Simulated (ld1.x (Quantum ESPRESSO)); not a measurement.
# Pseudopotential generation for Br: RRKJ, PBEsol

Aim: build the potential from the settings below, then test how well it stands in for the atom: other configurations, scattering, ghost states and the plane-wave cutoff that it needs.

Program: ld1.x (Quantum ESPRESSO) 7.5. Reference atom: PBEsol, scalar-relativistic, spherical and spin-unpolarised. All values are calculated.

### 1 The design

Typed settings, in words:

| Quantity | Value |
| --- | --- |
| element | bromine (Br, Z = 35) |
| type | norm-conserving RRKJ (Kleinman–Bylander form) |
| frozen core | [Ar] |
| valence charge | 17 |
| reference configuration | 3d10 4s2 4p5 |
| partial waves | 4p (bound): rc 1.40 bohr; 3d (bound): rc 0.75 bohr; 4s (bound): rc 1.35 bohr |
| local potential | the s channel |
| core correction | Bessel-smoothed model core inside 0.70 bohr |

### 2 Generating the potential

File Br.in:

```
 &input
   title='Br', zed=35., rel=1, dft='PBESOL', iswitch=3,
   config='[Ar] 3d10 4s2 4p5',
   nld=3, rlderiv=1.55, eminld=-7.0, emaxld=5.0, deld=0.02
 /
 &inputp
   pseudotype=2, tm=.false., lloc=0,
   nlcc=.true., new_core_ps=.true., rcore=0.70,
   file_pseudopw='Br.UPF', file_wfcaegen='ae.wfc', file_wfcncgen='nc.wfc', file_beta='beta', file_chi='chi'
 /
3
4P  2  1   5.00   0.00  1.40  1.40  0.0
3D  3  2  10.00   0.00  0.75  0.75  0.0
4S  1  0   2.00   0.00  1.35  1.35  0.0
 &test
   configts(1)='3d10 4s2 4p5'
 /
```

The run is started by

```sh
$ ld1.x < Br.in > Br.out
```

What the program wrote to Br.out (without the banner and most projector matrices):

```text
     Program LD1 v.7.5
     --------------------------- All-electron run ----------------------------

     Br
     scalar relativistic calculation

     atomic number is 35.00
     dft =PBESOL   lsd =0 sic =0 latt =0  beta=0.20 tr2=1.0E-14
     Exchange-correlation= PBESOL
                           (   1   4  10   8   0   0   0)
     mesh =1213 r(mesh) =  98.95369 a.u. xmin = -7.00 dx = 0.01250
     1 Ry =  13.60569312 eV, c = 137.03599908

     n l     nl                  e(Ry)          e(Ha)          e(eV)
     1 0     1S 1( 2.00)      -978.1205      -489.0602    -13308.0068
     2 0     2S 1( 2.00)      -127.2866       -63.6433     -1731.8218
     2 1     2P 1( 6.00)      -112.2954       -56.1477     -1527.8567
     3 0     3S 1( 2.00)       -17.4656        -8.7328      -237.6322
     3 1     3P 1( 6.00)       -12.7341        -6.3670      -173.2562
     3 2     3D 1(10.00)        -4.9033        -2.4516       -66.7125
     4 0     4S 1( 2.00)        -1.4798        -0.7399       -20.1335
     4 1     4P 1( 5.00)        -0.5773        -0.2887        -7.8550

     final scf error:  7.3E-15 reached in  39 iterations

     Etot =   -5209.380599 Ry,   -2604.690299 Ha,  -70877.233786 eV

     Ekin =    5321.606074 Ry,    2660.803037 Ha,   72404.139159 eV
     Encl =  -12565.313761 Ry,   -6282.656881 Ha, -170959.803029 eV
     Eh   =    2215.008365 Ry,    1107.504183 Ha,   30136.724081 eV
     Exc  =    -180.681276 Ry,     -90.340638 Ha,   -2458.293996 eV

     normalization and overlap integrals

     s(1S/1S) =  1.000000  <r> =   0.0428  <r2> =    0.0025  r(max) =   0.0279
     s(2S/2S) =  1.000000  <r> =   0.1897  <r2> =    0.0424  r(max) =   0.1584
     s(2P/2P) =  1.000000  <r> =   0.1655  <r2> =    0.0335  r(max) =   0.1280
     s(3S/3S) =  1.000000  <r> =   0.5519  <r2> =    0.3504  r(max) =   0.4817
     s(3P/3P) =  1.000000  <r> =   0.5645  <r2> =    0.3734  r(max) =   0.4817
     s(3D/3D) =  1.000000  <r> =   0.5906  <r2> =    0.4330  r(max) =   0.4305
     s(4S/4S) =  1.000000  <r> =   1.6743  <r2> =    3.2196  r(max) =   1.4115
     s(4P/4P) =  1.000000  <r> =   2.1020  <r2> =    5.2139  r(max) =   1.6606

     ------------------------ End of All-electron run ------------------------

     --------------------- Generating NC pseudopotential ---------------------

      Generating local pot.: lloc=0, matching radius rcloc =   1.3500

      Computing core charge for nlcc:

       r > 0.70 : true rho core
      Core charge pseudized with two Bessel functions
      Integrated core pseudo-charge :  10.70

      Wfc   4P  rcut= 1.411  Estimated cut-off energy=       85.87 Ry
      This function has    0 nodes for 0 < r <    1.411

      Wfc   3D  rcut= 0.756  Estimated cut-off energy=      410.92 Ry
      This function has    0 nodes for 0 < r <    0.756

     ------------------- End of pseudopotential generation -------------------

     [... the all-electron block is printed once more ...]


     Computing logarithmic derivative in   1.55026

       Warning: n=3, l=2 expected 0 nodes, found 1
       Setting wfc to zero for this iteration
       (This warning will only be printed once per wavefunction)

     Computing logarithmic derivative in   1.55026
     Computing the partial wave expansion
       no projector for channel:   0
     R is outside the sphere for l=    1 j= 0.00
     R is outside the sphere for l=    2 j= 0.00

     ---------------------- Testing the pseudopotential ----------------------

     Br
     scalar relativistic calculation

     atomic number is 35.00   valence charge is 17.00
     dft =PBESOL   lsd =0 sic =0 latt =0  beta=0.20 tr2=1.0E-14
     mesh =1213 r(mesh) =  98.95369 xmin = -7.00 dx = 0.01250

     n l     nl             e AE (Ry)        e PS (Ry)    De AE-PS (Ry)
     3 2     3D   1(10.00)       -4.90328       -4.90328        0.00000
     1 0     4S   1( 2.00)       -1.47978       -1.47980        0.00001
     2 1     4P   1( 5.00)       -0.57733       -0.57733        0.00000

     eps = 4.3E-15  iter = 19

     Etot =   -5209.380599 Ry,   -2604.690299 Ha,  -70877.233786 eV
     Etotps =  -336.580331 Ry,    -168.290165 Ha,   -4579.408693 eV

     Ekin =     369.084651 Ry,     184.542325 Ha,    5021.652496 eV
     Encl =    -441.355575 Ry,    -220.677788 Ha,   -6004.948515 eV
     Ehrt =     255.634027 Ry,     127.817013 Ha,    3478.078119 eV
     Ecxc =     -74.531772 Ry,     -37.265886 Ha,   -1014.056416 eV
     (Ecc =     -31.375587 Ry,     -15.687793 Ha,    -426.886602 eV)
     Epseu=    -445.411661 Ry,    -222.705831 Ha,   -6060.134378 eV

     ---------------------- End of pseudopotential test ----------------------
```

Run time: 3.4 s. Hardware: 1 thread of Intel Xeon Platinum 8259CL at 2.50GHz, shared host. This counts the later configuration tests of the new file too.

All-electron and pseudo partial waves u(r) = r·R(r), from the program's wave files:

| r (bohr) | 3d AE | 3d PS | 4p AE | 4p PS |
| --- | --- | --- | --- | --- |
| 0.070 | 0.1131 | 0.0272 | 0.1853 | 0.0017 |
| 0.140 | 0.4544 | 0.1920 | 0.1601 | 0.0069 |
| 0.210 | 0.8208 | 0.5264 | -0.0265 | 0.0161 |
| 0.280 | 1.0916 | 0.9341 | -0.2068 | 0.0300 |
| 0.350 | 1.2436 | 1.2641 | -0.3128 | 0.0494 |
| 0.420 | 1.2948 | 1.4158 | -0.3382 | 0.0749 |
| 0.490 | 1.2744 | 1.3927 | -0.3004 | 0.1069 |
| 0.560 | 1.2091 | 1.2730 | -0.2211 | 0.1454 |
| 0.630 | 1.1188 | 1.1370 | -0.1183 | 0.1899 |
| 0.700 | 1.0172 | 1.0186 | -0.0057 | 0.2396 |
| 0.770 | 0.9130 | 0.9130 | 0.1076 | 0.2931 |
| 0.840 | 0.8116 | 0.8116 | 0.2156 | 0.3490 |
| 0.910 | 0.7162 | 0.7162 | 0.3147 | 0.4055 |
| 0.980 | 0.6284 | 0.6284 | 0.4032 | 0.4612 |
| 1.050 | 0.5490 | 0.5490 | 0.4804 | 0.5145 |
| 1.120 | 0.4780 | 0.4780 | 0.5463 | 0.5642 |
| 1.190 | 0.4150 | 0.4150 | 0.6014 | 0.6092 |
| 1.260 | 0.3596 | 0.3596 | 0.6462 | 0.6487 |
| 1.330 | 0.3109 | 0.3109 | 0.6817 | 0.6821 |
| 1.400 | 0.2685 | 0.2685 | 0.7086 | 0.7086 |
| 1.470 | 0.2314 | 0.2314 | 0.7278 | 0.7278 |
| 1.540 | 0.1993 | 0.1993 | 0.7404 | 0.7404 |
| 1.610 | 0.1715 | 0.1715 | 0.7469 | 0.7469 |
| 1.680 | 0.1473 | 0.1473 | 0.7485 | 0.7485 |
| 1.750 | 0.1265 | 0.1265 | 0.7456 | 0.7456 |
| 1.820 | 0.1086 | 0.1086 | 0.7390 | 0.7390 |

### 3 Testing the new file in other configurations

File Br.test.in:

```
 &input
   title='Br', zed=35., rel=1, dft='PBESOL', iswitch=2,
   config='[Ar] 3d10 4s2 4p5'
 /
 &test
   file_pseudo='Br.UPF', nconf=8,
   configts(1)='3d10 4s2 4p5',
   configts(2)='3d10 4s2 4p4',
   configts(3)='3d10 4s2 4p3',
   configts(4)='3d10 4s2 4p2',
   configts(5)='3d10 4s1 4p6',
   configts(6)='3d9 4s2 4p5',
   configts(7)='3d10 4s2 4p4.5',
   configts(8)='3d10 4s2 4p5.3'
 /
```

The run is started by

```sh
$ ld1.x < Br.test.in > Br.test.out
```

Br.test.out, the pseudopotential blocks, each with the warnings that came before it:

```text
     Warning: n=3, l=2 expected 0 nodes, found 1
     ---------------------- Testing the pseudopotential ----------------------

     Br
     scalar relativistic calculation

     atomic number is 35.00   valence charge is 17.00
     dft =PBESOL   lsd =0 sic =0 latt =0  beta=0.20 tr2=1.0E-14
     mesh =1213 r(mesh) =  98.95369 xmin = -7.00 dx = 0.01250

     n l     nl             e AE (Ry)        e PS (Ry)    De AE-PS (Ry)
     3 2     3D   1(10.00)       -4.90328       -4.90328        0.00000
     1 0     4S   1( 2.00)       -1.47978       -1.47980        0.00001
     2 1     4P   1( 5.00)       -0.57733       -0.57733        0.00000

     eps = 9.2E-15  iter = 21

     Etot =   -5209.380599 Ry,   -2604.690299 Ha,  -70877.233787 eV
     Etotps =  -336.580336 Ry,    -168.290168 Ha,   -4579.408757 eV

     Ekin =     369.084647 Ry,     184.542323 Ha,    5021.652439 eV
     Encl =    -441.355578 Ry,    -220.677789 Ha,   -6004.948553 eV
     Ehrt =     255.634029 Ry,     127.817015 Ha,    3478.078156 eV
     Ecxc =     -74.531772 Ry,     -37.265886 Ha,   -1014.056419 eV
     (Ecc =     -31.375587 Ry,     -15.687793 Ha,    -426.886602 eV)
     Epseu=    -445.411661 Ry,    -222.705831 Ha,   -6060.134379 eV

     ---------------------- End of pseudopotential test ----------------------

     ---------------------- Testing the pseudopotential ----------------------

     Br
     [...]
     n l     nl             e AE (Ry)        e PS (Ry)    De AE-PS (Ry)
     3 2     3D   1(10.00)       -5.72650       -5.72190       -0.00460
     1 0     4S   1( 2.00)       -2.23456       -2.23477        0.00021
     2 1     4P   1( 4.00)       -1.28438       -1.28450        0.00012

     eps = 5.1E-15  iter = 20

     Etot =   -5208.457936 Ry,   -2604.228968 Ha,  -70864.680322 eV
     Etotps =  -335.657433 Ry,    -167.828716 Ha,   -4566.852027 eV
     dEtot_ae =       0.922663 Ry
     dEtot_ps =       0.922903 Ry,   Delta E=      -0.000240 Ry

     [...]
     ---------------------- End of pseudopotential test ----------------------

     ---------------------- Testing the pseudopotential ----------------------

     Br
     [...]
     n l     nl             e AE (Ry)        e PS (Ry)    De AE-PS (Ry)
     3 2     3D   1(10.00)       -6.67260       -6.65932       -0.01329  !
     1 0     4S   1( 2.00)       -3.07656       -3.07691        0.00034
     2 1     4P   1( 3.00)       -2.07585       -2.07587        0.00002

     eps = 4.3E-15  iter = 17

     Etot =   -5206.784285 Ry,   -2603.392143 Ha,  -70841.909143 eV
     Etotps =  -333.983383 Ry,    -166.991691 Ha,   -4544.075412 eV
     dEtot_ae =       2.596313 Ry
     dEtot_ps =       2.596953 Ry,   Delta E=      -0.000640 Ry

     [...]
     ---------------------- End of pseudopotential test ----------------------

     ---------------------- Testing the pseudopotential ----------------------

     Br
     [...]
     n l     nl             e AE (Ry)        e PS (Ry)    De AE-PS (Ry)
     3 2     3D   1(10.00)       -7.72184       -7.69461       -0.02723  !
     1 0     4S   1( 2.00)       -3.98665       -3.98673        0.00008
     2 1     4P   1( 2.00)       -2.93419       -2.93336       -0.00083

     eps = 1.6E-15  iter = 14

     Etot =   -5204.284670 Ry,   -2602.142335 Ha,  -70807.900139 eV
     Etotps =  -331.483660 Ry,    -165.741830 Ha,   -4510.064956 eV
     dEtot_ae =       5.095929 Ry
     dEtot_ps =       5.096675 Ry,   Delta E=      -0.000746 Ry

     [...]
     ---------------------- End of pseudopotential test ----------------------

     ---------------------- Testing the pseudopotential ----------------------

     Br
     [...]
     n l     nl             e AE (Ry)        e PS (Ry)    De AE-PS (Ry)
     3 2     3D   1(10.00)       -5.01674       -5.02338        0.00663  !
     1 0     4S   1( 1.00)       -1.53804       -1.53872        0.00067
     2 1     4P   1( 6.00)       -0.62129       -0.62138        0.00009

     eps = 6.5E-15  iter = 21

     Etot =   -5208.470972 Ry,   -2604.235486 Ha,  -70864.857684 eV
     Etotps =  -335.670364 Ry,    -167.835182 Ha,   -4567.027969 eV
     dEtot_ae =       0.909627 Ry
     dEtot_ps =       0.909971 Ry,   Delta E=      -0.000344 Ry

     [...]
     ---------------------- End of pseudopotential test ----------------------

     ---------------------- Testing the pseudopotential ----------------------

     Br
     [...]
     n l     nl             e AE (Ry)        e PS (Ry)    De AE-PS (Ry)
     3 2     3D   1( 9.00)       -6.67121       -6.89125        0.22004  !
     1 0     4S   1( 2.00)       -2.43411       -2.43875        0.00464
     2 1     4P   1( 5.00)       -1.41903       -1.41209       -0.00693  !

     eps = 7.6E-15  iter = 19

     Etot =   -5203.615399 Ry,   -2601.807700 Ha,  -70798.794254 eV
     Etotps =  -330.704375 Ry,    -165.352188 Ha,   -4499.462247 eV
     dEtot_ae =       5.765199 Ry
     dEtot_ps =       5.875960 Ry,   Delta E=      -0.110761 Ry

     [...]
     ---------------------- End of pseudopotential test ----------------------

     ---------------------- Testing the pseudopotential ----------------------

     Br
     [...]
     n l     nl             e AE (Ry)        e PS (Ry)    De AE-PS (Ry)
     3 2     3D   1(10.00)       -5.29780       -5.29594       -0.00185
     1 0     4S   1( 2.00)       -1.84461       -1.84472        0.00011
     2 1     4P   1( 4.50)       -0.91882       -0.91888        0.00007

     eps = 3.4E-15  iter = 21

     Etot =   -5209.007714 Ry,   -2604.503857 Ha,  -70872.160430 eV
     Etotps =  -336.207360 Ry,    -168.103680 Ha,   -4574.334165 eV
     dEtot_ae =       0.372885 Ry
     dEtot_ps =       0.372976 Ry,   Delta E=      -0.000091 Ry

     [...]
     ---------------------- End of pseudopotential test ----------------------

     ---------------------- Testing the pseudopotential ----------------------

     Br
     [...]
     n l     nl             e AE (Ry)        e PS (Ry)    De AE-PS (Ry)
     3 2     3D   1(10.00)       -4.68522       -4.68595        0.00073
     1 0     4S   1( 2.00)       -1.27510       -1.27507       -0.00003
     2 1     4P   1( 5.30)       -0.38590       -0.38587       -0.00003

     eps = 3.8E-15  iter = 22

     Etot =   -5209.524788 Ry,   -2604.762394 Ha,  -70879.195587 eV
     Etotps =  -336.724542 Ry,    -168.362271 Ha,   -4581.370785 eV
     dEtot_ae =      -0.144190 Ry
     dEtot_ps =      -0.144206 Ry,   Delta E=       0.000017 Ry

     [...]
     ---------------------- End of pseudopotential test ----------------------
```

The tests as a table, with energies relative to 3d10 4s2 4p5.

| valence configuration | charge | ΔE all-electron (eV) | error AE − PS (meV) |
| --- | --- | --- | --- |
| 3d10 4s2 4p4 | +1 | 12.553 | -3.3 |
| 3d10 4s2 4p3 | +2 | 35.325 | -8.7 |
| 3d10 4s2 4p2 | +3 | 69.334 | -10 |
| 3d10 4s1 4p6 | 0 | 12.376 | -4.7 |
| 3d9 4s2 4p5 | +1 | 78.440 | -1507 |
| 3d10 4s2 4p4.5 | +0.5 | 5.073 | -1.2 |
| 3d10 4s2 4p5.3 | -0.3 | -1.962 | +0.2 |

### 4 Logarithmic derivatives

Taken from the files of the generation run. The phase is arctan(r·u′/u) with u = r·R, unwrapped, with energies in Ry. A pole is an energy at which the radial function vanishes at the test radius. The pseudo phase is shifted by a multiple of π to meet the all-electron one at the reference energy. Levels narrower than the energy grid can be missing from the poles. The last column is the largest difference on the grid between −1 and +1 Ry.

| channel | radius (bohr) | reference (Ry) | poles AE | poles PS | window around the reference with phases within 0.05 rad (Ry) | largest difference near zero (rad) |
| --- | --- | --- | --- | --- | --- | --- |
| s | 1.55 | -1.48 | 4.36 | 3.89 | the whole range | 0.008 |
| p | 1.55 | -0.58 | none | none | the whole range | 0.009 |
| d | 1.55 | -4.90 | -4.73 | -4.72 | below -1.1 | 0.157 |

Phases (rad) along the scan:

| E (Ry) | d AE | d PS | s AE | s PS |
| --- | --- | --- | --- | --- |
| -7.00 | 1.298 | 1.304 | 1.240 | 1.236 |
| -6.48 | 1.274 | 1.282 | 1.217 | 1.212 |
| -5.96 | 1.231 | 1.241 | 1.188 | 1.183 |
| -5.44 | 1.099 | 1.115 | 1.152 | 1.147 |
| -4.92 | -1.220 | -1.220 | 1.106 | 1.101 |
| -4.40 | -1.713 | -1.705 | 1.045 | 1.039 |
| -3.88 | -1.786 | -1.774 | 0.960 | 0.955 |
| -3.36 | -1.825 | -1.809 | 0.838 | 0.832 |
| -2.84 | -1.856 | -1.835 | 0.650 | 0.645 |
| -2.32 | -1.885 | -1.858 | 0.356 | 0.353 |
| -1.80 | -1.916 | -1.882 | -0.064 | -0.065 |
| -1.28 | -1.951 | -1.907 | -0.510 | -0.511 |
| -0.76 | -1.993 | -1.934 | -0.848 | -0.850 |
| -0.24 | -2.046 | -1.966 | -1.067 | -1.071 |
| 0.28 | -2.114 | -2.004 | -1.208 | -1.214 |
| 0.80 | -2.207 | -2.050 | -1.304 | -1.312 |
| 1.32 | -2.341 | -2.107 | -1.373 | -1.382 |
| 1.84 | -2.540 | -2.180 | -1.425 | -1.436 |
| 2.36 | -2.839 | -2.276 | -1.466 | -1.479 |
| 2.88 | -3.240 | -2.406 | -1.500 | -1.515 |
| 3.40 | -3.649 | -2.585 | -1.528 | -1.545 |
| 3.92 | -3.961 | -2.829 | -1.552 | -1.572 |
| 4.44 | -4.171 | -3.133 | -1.574 | -1.597 |
| 4.96 | -4.311 | -3.458 | -1.594 | -1.621 |

### 5 Cutoff and ghost test in a Bessel basis

A separate test, outside the generator: the pseudo-atom's Hamiltonian at the reference potential is diagonalised in spherical Bessel functions j_l(qr) that vanish at 20 bohr, with q² up to the cutoff.

All-electron valence levels (Ry): 4p -0.5773, 3d -4.9033, 4s -1.4798. The lowest levels of each channel (Ry) by cutoff; the last column sums, over occupied levels, occupation times the distance from the level at 400 Ry. A positive value at high cutoff is not a bound level.

| cutoff (Ry) | p #1 | d #1 | s #1 | f #1 | Σ f·Δε (mRy) |
| --- | --- | --- | --- | --- | --- |
| 8 | -0.5331 | 0.0712 | -1.2767 | 0.1180 | 50369.5 |
| 18 | -0.5608 | 0.0711 | -1.4613 | 0.1180 | 49860.0 |
| 35 | -0.5769 | 0.0710 | -1.4705 | 0.1180 | 49760.7 |
| 55 | -0.5773 | 0.0709 | -1.4790 | 0.1180 | 49740.4 |
| 90 | -0.5774 | 0.0645 | -1.4796 | 0.1180 | 49675.4 |
| 140 | -0.5774 | -2.7308 | -1.4798 | 0.1180 | 21721.4 |
| 230 | -0.5774 | -4.8065 | -1.4798 | 0.1180 | 964.6 |
| 400 | -0.5774 | -4.9029 | -1.4798 | 0.1180 | 0.0 |

The sum stays within 10 mRy only somewhere over 300 Ry and within 1 mRy only somewhere over 300 Ry. The sum leaves out empty levels, which can need more. Ghost test: no level below the all-electron spectrum of its channel (p, d, s, f tested).

### 6 Outcome

| quantity | value |
| --- | --- |
| cutoffs for 10 and 1 mRy, occupied levels | over 300 Ry and over 300 Ry |
| bound ghosts | none found |
| largest test error (AE − PS) | -1507 meV, for 3d9 4s2 4p5 |
| largest phase difference near zero energy, channels read | 0.157 rad |

What this shows: By total energies transferability is poor: the largest error is 1507 meV on 78.4 eV, for 3d9 4s2 4p5. That test lies far up in energy; among those under 40 eV, nearer to bonding, the largest error is 8.7 meV. By its cutoff, over 300 Ry for the looser tolerance, it is very hard. The slowest occupied level is 3d: taken alone it needs over 300 Ry to come within 1 mRy, against 55 Ry for 4s. It is free of bound ghosts as far as tested. Near zero energy the largest phase difference among the channels read is 0.16 rad, in the d channel.
